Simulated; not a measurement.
# ThP (WC type): from the first guess to the electronic structure, part 2 of 2

Task: find the zero-pressure cell of ThP (WC type) and describe its electrons. The start comes from a prototype table, not from a measured structure.

DFT PBE, scalar-relativistic, plane waves, PAW.

## (5) Stepping to 25.401 Å³/atom, shape and atoms relaxed (PBE, 6×6×6 mesh)

The input, input.yaml:

```yaml
crystal:
  lattice:
    - [3.9639952337, 0.0, 0.0]
    - [-1.9819976169, 3.4329205729, 0.0]
    - [0.0, 0.0, 3.733190117]
  atoms:
    - { symbol: Th, position: [0.0, 0.0, 0.0] }
    - { symbol: P, position: [0.6666666667, 0.3333333333, 0.5] }
basis:
  ecutwfc: 420
  ecutrho_ratio: 4
kpoints:
  mp_grid: { grid: [6, 6, 6] }
hamiltonian:
  xc: pbe
scf:
  occupations: { method: gaussian, width: 0.05 }
output:
  forces: true
  stress: true
  eigenvalues: true
relax:
  f_tol: 0.04
  max_steps: 40
  cell: { stress_tol: 0.4, fix: [volume] }
```

The program printed, shortened:

```text
Warning: RAYON_NUM_THREADS=2 ignored (pool sized by the plan → 2); use --threads N
[...]
Pseudopotentials: kind: paw
Pseudopotential: Th, paw, valence charge 12, recommended cutoff 420 eV (normal), Th.paw
Pseudopotential: P, paw, valence charge 5, recommended cutoff 420 eV (normal), P.paw
Functional definition: PBE
[...]
Crystal: 2 atoms, lattice volume = 50.802 Å³
Basis set: ecut = 420 eV, 997 PW (Γ), exchange–correlation on 54×54×50 points (8 copies of the dense FFT grid, shifted against one another)
Bands: 13, of which v1, the nominal top of the filled ones, is band 9 counted from 1 (8 counted from 0)
Symmetry: 12 space group operations
Space group: P-6m2 (ITA 187), of the structure as read, at distance tolerance 3.7e-5 Å
k-points: 28 of 216 (time reversal used)
[...]
--- Stress (GPa, compression-positive) ---
       -0.091707       0.000000      -0.000000
        0.000000      -0.091707       0.000000
       -0.000000       0.000000      -0.095983
  P = ⅓ Tr σ = -0.0931 GPa (-0.931 kbar)
--- Band table (eV; the first three rows and the last of 28) ---
  k-point 0: bands = ["-26.9124", "-4.5689", "-4.5689", "-4.4715", "1.7827", "10.6023", "10.6023", "11.0338", "11.8904", "13.0450", "14.3548", "14.3548", "14.6005"]
[...]
--- Relaxed structure (3 steps of the walk, 3 accepted, 1 SCFs on fresh bases) ---
  F+E_penalty+E_count = -13991.86923548 eV   max|allowed force component| = 1.850e-16 eV/Å   (the final SCF, on the basis selected at the relaxed cell)
  cell:  # Å, volume = 50.8016 Å³
    - [3.951159378042438, 2.8774024988890966e-11, 1.3742213392133056e-33]
    - [-1.9755796890461381, 3.421804395771487, 5.029999205574085e-34]
    - [1.2942067837123165e-33, 1.2942067837123165e-33, 3.7574850238964497]
  atoms:
    - { symbol: Th, position: [-3.7007434155248937e-17, -8.228262762810743e-34, 2.3738919364399497e-66] }
    - { symbol: P, position: [0.6666666666666666, 0.3333333333333333, 0.5] }
```

Wall time 5.1 s (2 threads of an x86-64 CPU, shared host); peak memory 0.48 GiB.

The steps of the relaxation:

```csv
step,energy from step 1 (meV/atom),largest force component (eV/Å),pressure (GPa),volume (Å³/atom)
1,0.0,0.000,0.07,25.401
2,0.0,0.000,-0.24,25.401
3,-0.5,0.000,-0.09,25.401
4,-0.5,0.000,-0.09,25.401
```

Step 1 is the start. Step 4 repeats the geometry before it on a plane-wave basis chosen anew for the final cell, which leaves the energy as it was.

Result: volume 25.401 Å³/atom, pressure -0.09 GPa, metallic.

## (6) The same volume on a finer mesh, shape and atoms relaxed

The input, input.yaml:

```yaml
crystal:
  lattice:
    - [3.951159378, 0.0, 0.0]
    - [-1.975579689, 3.4218043958, 0.0]
    - [0.0, 0.0, 3.7574850239]
  atoms:
    - { symbol: Th, position: [0.0, 0.0, 0.0] }
    - { symbol: P, position: [0.6666666667, 0.3333333333, 0.5] }
basis:
  ecutwfc: 420
  ecutrho_ratio: 4
kpoints:
  mp_grid: { grid: [10, 10, 10] }
hamiltonian:
  xc: pbe
scf:
  occupations: { method: gaussian, width: 0.05 }
output:
  forces: true
  stress: true
  eigenvalues: true
relax:
  f_tol: 0.01
  max_steps: 40
  cell: { stress_tol: 0.1, fix: [volume] }
```

The program printed, shortened:

```text
Warning: RAYON_NUM_THREADS=2 ignored (pool sized by the plan → 2); use --threads N
[...]
Pseudopotentials: kind: paw
Pseudopotential: Th, paw, valence charge 12, recommended cutoff 420 eV (normal), Th.paw
Pseudopotential: P, paw, valence charge 5, recommended cutoff 420 eV (normal), P.paw
Functional definition: PBE
[...]
Crystal: 2 atoms, lattice volume = 50.802 Å³
Basis set: ecut = 420 eV, 997 PW (Γ), exchange–correlation on 54×54×54 points (8 copies of the dense FFT grid, shifted against one another)
Bands: 13, of which v1, the nominal top of the filled ones, is band 9 counted from 1 (8 counted from 0)
Symmetry: 12 space group operations
Space group: P-6m2 (ITA 187), of the structure as read, at distance tolerance 3.7e-5 Å
k-points: 84 of 1000 (time reversal used)
[...]
  atom   1  Th    -0.00000000    -0.00000000    -0.00000000
  atom   2  P      0.00000000     0.00000000     0.00000000
[...]
--- Stress (GPa, compression-positive) ---
       -0.040984      -0.000000      -0.000000
       -0.000000      -0.040984       0.000000
       -0.000000       0.000000       0.073220
  P = ⅓ Tr σ = -0.0029 GPa (-0.029 kbar)
--- Band table (eV; the first three rows and the last of 84) ---
  k-point 0: bands = ["-26.9173", "-4.5692", "-4.5692", "-4.4831", "1.7795", "10.6017", "10.6017", "11.0286", "11.8874", "13.0481", "14.3476", "14.3476", "14.5967"]
[...]
--- Relaxed structure (1 steps of the walk, 1 accepted, 1 SCFs on fresh bases) ---
  F+E_penalty+E_count = -13991.87038919 eV   max|allowed force component| = 2.220e-16 eV/Å   (the final SCF, on the basis selected at the relaxed cell)
  cell:  # Å, volume = 50.8016 Å³
    - [3.951159378029375, 0.0, 0.0]
    - [-1.9755796890146875, 3.4218043957745605, 0.0]
    - [0.0, 0.0, 3.7574850239]
  atoms:
    - { symbol: Th, position: [-3.700743415524894e-17, 0.0, 0.0] }
    - { symbol: P, position: [0.6666666666666666, 0.33333333333333337, 0.5000000000000001] }
```

Wall time 7.6 s (2 threads of an x86-64 CPU, shared host); peak memory 0.51 GiB.

How the relaxation went:

```csv
step,energy from step 1 (meV/atom),largest force component (eV/Å),pressure (GPa),volume (Å³/atom)
1,0.0,0.000,0.00,25.401
2,0.0,0.000,0.00,25.401
```

Step 1 is the start. Step 2 repeats the geometry before it on a plane-wave basis chosen anew for the final cell, which leaves the energy as it was.

Read off: volume 25.401 Å³/atom, pressure 0.00 GPa, a metal on this mesh.

## (7) The way to zero pressure

```csv
step,level,mesh,relaxed,volume (Å³/atom),pressure (GPa)
2,PBE,6×6×6,nothing,28.009,-8.24
3,PBE,6×6×6,"shape, atoms",28.009,-7.72
4,PBE,6×6×6,"shape, atoms",26.609,-4.10
5,PBE,6×6×6,"shape, atoms",25.401,-0.09
6,PBE,10×10×10,"shape, atoms",25.401,0.00
```

How the cell compares, before and after:

| cell as typed | before | after | change |
| --- | --- | --- | --- |
| a (Å) | 4.047 | 3.951 | -2.4 % |
| b (Å) | 4.047 | 3.951 | -2.4 % |
| c (Å) | 3.950 | 3.757 | -4.9 % |
| volume (Å³/atom) | 28.009 | 25.401 | -9.3 % |
| shortest distance (Å) | 3.059 | 2.955 | -3.4 % |
| space group | P-6m2 | P-6m2 | same |

## (8) A single point with the electronic structure

Edit input.yaml of step 6 so:

```diff
@@ -13,2 +13,8 @@
   mp_grid: { grid: [10, 10, 10] }
+  band_path:
+    path:
+      - [[0.0, 0.0, 0.0], [0.5, 0.0, 0.0], [0.33333333, 0.33333333, 0.0], [0.0, 0.0, 0.0], [0.0, 0.0, 0.5], [0.5, 0.0, 0.5], [0.33333333, 0.33333333, 0.5], [0.0, 0.0, 0.5]]
+      - [[0.5, 0.0, 0.5], [0.5, 0.0, 0.0]]
+      - [[0.33333333, 0.33333333, 0.5], [0.33333333, 0.33333333, 0.0]]
+    npoints: 14
 hamiltonian:
@@ -21,5 +27,5 @@
   eigenvalues: true
-relax:
-  f_tol: 0.01
-  max_steps: 40
-  cell: { stress_tol: 0.1, fix: [volume] }
+  populations: true
+  hubbard: { sites: [{ species: Th, l: f }] }
+  dos: { projected: true, de: 0.02, nscf_kmesh: { grid: [15, 15, 15] } }
+  bader: true
```

The program printed:

```text
Warning: RAYON_NUM_THREADS=2 ignored (pool sized by the plan → 2); use --threads N
Th: projections on atomic orbitals take those of the free atom [Xe 4f14 5d10] 5f0 6s2 6p6 6d2 7s2, of charge +0.00 (hamiltonian.pseudopotentials.projection_atoms); the dataset's partial waves leave at most 9.8e-5 of an orbital's norm unspanned inside its sphere
Engine: dft, x86_64-unknown-linux-gnu
Pseudopotentials: kind: paw
Pseudopotential: Th, paw, valence charge 12, recommended cutoff 420 eV (normal), Th.paw
Pseudopotential: P, paw, valence charge 5, recommended cutoff 420 eV (normal), P.paw
Functional definition: PBE
  parameter kappa = 0.804
  parameter beta = 0.06672455060314922
  exchange = pbe_x(kappa = kappa, mu = beta*pi^2/3)
  correlation = pbe_c(beta = beta)
Crystal: 2 atoms, lattice volume = 50.802 Å³
Basis set: ecut = 420 eV, 997 PW (Γ), exchange–correlation on 54×54×54 points (8 copies of the dense FFT grid, shifted against one another)
Bands: 13, of which v1, the nominal top of the filled ones, is band 9 counted from 1 (8 counted from 0)
Symmetry: 12 space group operations
Space group: P-6m2 (ITA 187), of the structure as read, at distance tolerance 3.7e-5 Å
k-points: 84 of 1000 (time reversal used)
Non-local potential: Th, projectors of the file, l = 0: 3, l = 1: 2, l = 2: 2, l = 3: 3
Non-local potential: P, projectors of the file, l = 0: 2, l = 1: 2, l = 2: 2
PAW form: soft (Blöchl's): semilocal exchange-correlation on the pseudo side does not see the compensation charge
PAW one-centre angular grid: Th, 590 points (default); XC on 64 Gauss nodes
PAW one-centre angular grid: P, 110 points (default); XC on 64 Gauss nodes
Initial density: superposition of atomic densities (neutral atoms: chi_scale 0, normalization atom), corrected by the library's trained network
Initial wavefunctions: pseudopotential atomic-orbital guess
Functional: x = pbe(κ = 0.804, μ = 0.2195149727645171), c = pbe(β = 0.06672455060314922)
SCF iter   1: F=—  HF=-13991.865045 eV  |F-HF|=—  |Δ(HF+E_count)|=         —  Δρ=6.60e-3  dr2=9.70e-3  ethr=1.77e-3  ⟨swp⟩=5.6  Hψ=5978  notcnv=0
preconditioner: auto → none  [metal: Δε(μ)=0.019 eV  Ē_g=10.999 eV  σ=0.050 eV  W_gap=0.21  n_scr=8 (ndim 8)  ℏωp=20.2 eV  f_vac=0.000  D(μ)=2.47/eV (n_scr^D=20)  sad-step TF]
SCF iter   2: F=—  HF=-13991.868086 eV  |F-HF|=—  |Δ(HF+E_count)|=   3.04e-3  Δρ=3.85e-3  dr2=3.50e-3  ethr=5.71e-5  ⟨swp⟩=2.0  Hψ=2026  notcnv=0  defer=21
SCF iter   3: F=—  HF=-13991.870479 eV  |F-HF|=—  |Δ(HF+E_count)|=   2.39e-3  Δρ=5.94e-4  dr2=4.19e-4  ethr=2.06e-5  ⟨swp⟩=2.5  Hψ=1583  notcnv=0  defer=21
SCF iter   4: F=—  HF=-13991.870384 eV  |F-HF|=—  |Δ(HF+E_count)|=   9.52e-5  Δρ=2.32e-4  dr2=3.32e-5  ethr=2.46e-6  ⟨swp⟩=2.0  Hψ=1450  notcnv=0  defer=21
SCF iter   5: F=—  HF=-13991.870389 eV  |F-HF|=—  |Δ(HF+E_count)|=   5.09e-6  Δρ=5.08e-5  dr2=1.17e-6  ethr=1.95e-7  ⟨swp⟩=2.0  Hψ=1442  notcnv=0  defer=21
SCF iter   6: F=-13991.870389 eV  HF=-13991.870389 eV  |F-HF|=8.04e-10  |Δ(HF+E_count)|=   3.90e-7  Δρ=9.07e-6  dr2=3.23e-8  ethr=5.88e-10  ⟨swp⟩=6.3  Hψ=6302  notcnv=0
SCF 1 converged in 6 iterations: F = -13991.870389 eV  dr2 = 3.23e-8
NSCF: frozen V_eff on 129 k-points
NSCF: frozen V_eff on 216 k-points
SCF converged after 6 iterations
Free energy (F): -13991.870389 eV
Harris-Foulkes:  -13991.870389 eV  (|F-HF|=8.04e-10)
Internal energy: -13991.867280 eV  (E = F + TS)
E sigma→0 (E₀):  -13991.868835 eV
Entropy (-TS):   -0.003109 eV (-1.554 meV/atom)
Fermi energy:    12.648260 eV
--- Per-component energies (eV) ---
  E_band       = -5.253771
  E_kinetic    = 296.028920
  E_local      = -413.646395  (includes V_loc(G=0)·N_el)
  E_nonlocal   = 191.671829
  E_hartree    = 106.754248
  E_xc         = -451.107396
  E_vxc        = -239.305071  (∫ρ·V_xc dr)
  E_paw        = -12617.587253  (= ΣΔE_a)
  E_vpaw       = -53.512179  (= ΣTr[D̂ρ^β])
  E_aug_tail   = 0.000003  (compensation charges beyond the density's cutoff)
  E_ewald      = -1103.981236
  E_smearing   = -0.003109  (= −TS)
  E_closure    = -0.000000  (closes the sum)
  Σ components = -13991.870389   (vs F -13991.870389, Δ=0.00e0)
--- Forces (eV/Å), atoms counted from 1 ---
  atom   1  Th    -0.00000000    -0.00000000    -0.00000000
  atom   2  P      0.00000000     0.00000000     0.00000000
  max |Σ_I F_I| component: 1.48e-16 eV/Å
--- Stress (GPa, compression-positive) ---
       -0.040636      -0.000000      -0.000000
       -0.000000      -0.040636       0.000000
       -0.000000       0.000000       0.072925
  P = ⅓ Tr σ = -0.0028 GPa (-0.028 kbar)
--- Band table (eV; the first three rows and the last of 84) ---
  k-point 0: bands = ["-26.9173", "-4.5691", "-4.5691", "-4.4831", "1.7795", "10.6017", "10.6017", "11.0286", "11.8874", "13.0481", "14.3476", "14.3476", "14.5968"]
  k-point 1: bands = ["-26.9131", "-4.6153", "-4.5589", "-4.5589", "1.9730", "10.6297", "10.6297", "10.6745", "12.0369", "13.1177", "14.2272", "14.2272", "14.6045"]
  k-point 2: bands = ["-26.9021", "-4.9335", "-4.5318", "-4.5318", "2.4768", "9.7638", "10.6979", "10.6979", "12.5977", "13.2783", "13.9452", "13.9452", "14.5839"]
  k-point 83: bands = ["-26.8232", "-5.2349", "-5.1544", "-4.9626", "2.8289", "8.3226", "9.7070", "11.9186", "13.4456", "14.1075", "14.4245", "14.6442", "15.0744"]
--- Löwdin populations: 2 sites ---
  site symbol       q [e]
     0     Th     11.8101
     1      P      5.1356
  spilling = 0.003190 (of n_electrons = 17.000000)
--- Bader charges: 2 sites ---
  site symbol  charge [e]  shift [e]
     0     Th      1.5667     0.0000
     1      P     -1.5667     0.0000
  estimated error of the sums over rays = 5.7e-4 e
--- Occupation matrices: 1 shell (Löwdin-built; ε = 2.00e-2, provisional) ---
  Th0 f_5F: site group D3h (-6m2)
  Th0 f_5F -      Tr n = 0.2605  λ = 0.025 0.030 0.035 0.037 0.037 0.048 0.048  [7× z3 0.14 E''(0.29)]
  Tr n, λ and their labels are of the run-group-symmetrised matrices; stabiliser: 24 of 24 elements of G0×{1,Θ} (closed), max defect 2.2e-16 at τ = 4.2e-3
```

It took 15 s on 2 threads of an x86-64 CPU, shared host; peak memory 0.53 GiB.

Read off: volume 25.401 Å³/atom, pressure 0.00 GPa, metallic.

From the band file, the three levels under and over the Fermi level at the path's corners (eV, zero at the Fermi level):

```
point             filled           empty
    Γ  -2.05 -1.62 -0.76            0.40
    M  -2.26 -1.24 -1.19            1.45
    K  -3.97 -2.39 -2.32  0.50 0.92 0.95
    A  -5.18 -1.85 -1.85  0.89 0.89 0.91
    L  -3.66 -2.80 -2.71            1.16
    H  -4.39 -2.88 -0.65       1.03 1.23
```

Empty levels over 1.6 eV, where the set of bands solved is no longer complete, are left out.

Bands that cross the Fermi level on the path (counted from 0), with the number of crossings: 8: 8.

Counts of states by energy window, in eV from the Fermi level:

| from | to | total | Th 6d | P 3p | Th 5f |
| --- | --- | --- | --- | --- | --- |
| -7 | -6 | 0.00 | 0.00 | 0.00 | 0.00 |
| -6 | -5 | 0.00 | 0.00 | 0.00 | 0.00 |
| -5 | -4 | 0.41 | 0.12 | 0.21 | 0.01 |
| -4 | -3 | 1.79 | 0.57 | 0.91 | 0.05 |
| -3 | -2 | 1.98 | 0.60 | 1.13 | 0.13 |
| -2 | -1 | 1.80 | 0.39 | 1.13 | 0.17 |
| -1 | 0 | 0.90 | 0.64 | 0.10 | 0.10 |
| 0 | 1 | 1.52 | 0.78 | 0.11 | 0.45 |

Below -7 eV the file holds 1.9 more states, down to its end at -10 eV.

## (9) What came out

The summary covers parts 1 to 2. Changes of volume or cell count from the first structure of part 1.

```
                 quantity                                                                       value
              space group                                                             P-6m2 (No. 187)
        conventional cell  a = 3.951 Å, b = 3.951 Å, c = 3.757 Å, α = 90.00°, β = 90.00°, γ = 120.00°
                   volume                                                              25.401 Å³/atom
                 pressure                                                                    0.00 GPa
                      gap                                                                none (metal)
states at the Fermi level     about 1.3 (mean within 0.5 eV; 2.2 at the level itself) per eV per cell
            Bader charges                                                         Th +1.57; P -1.57 e
```

From the first run shown, the volume went from 28.01 to 25.40 Å³/atom (-9.3 %) in 5 runs, where the pressure is zero within 0.01 GPa. It comes out metallic; the largest share of the states at the Fermi level is Th 6d (70 % of the projected weight). The Bader partition leaves Th most positive, at +1.57 e. Spin–orbit coupling is left out, though the cell holds Th; in elements this heavy it can shift levels and gaps by tenths of an eV.
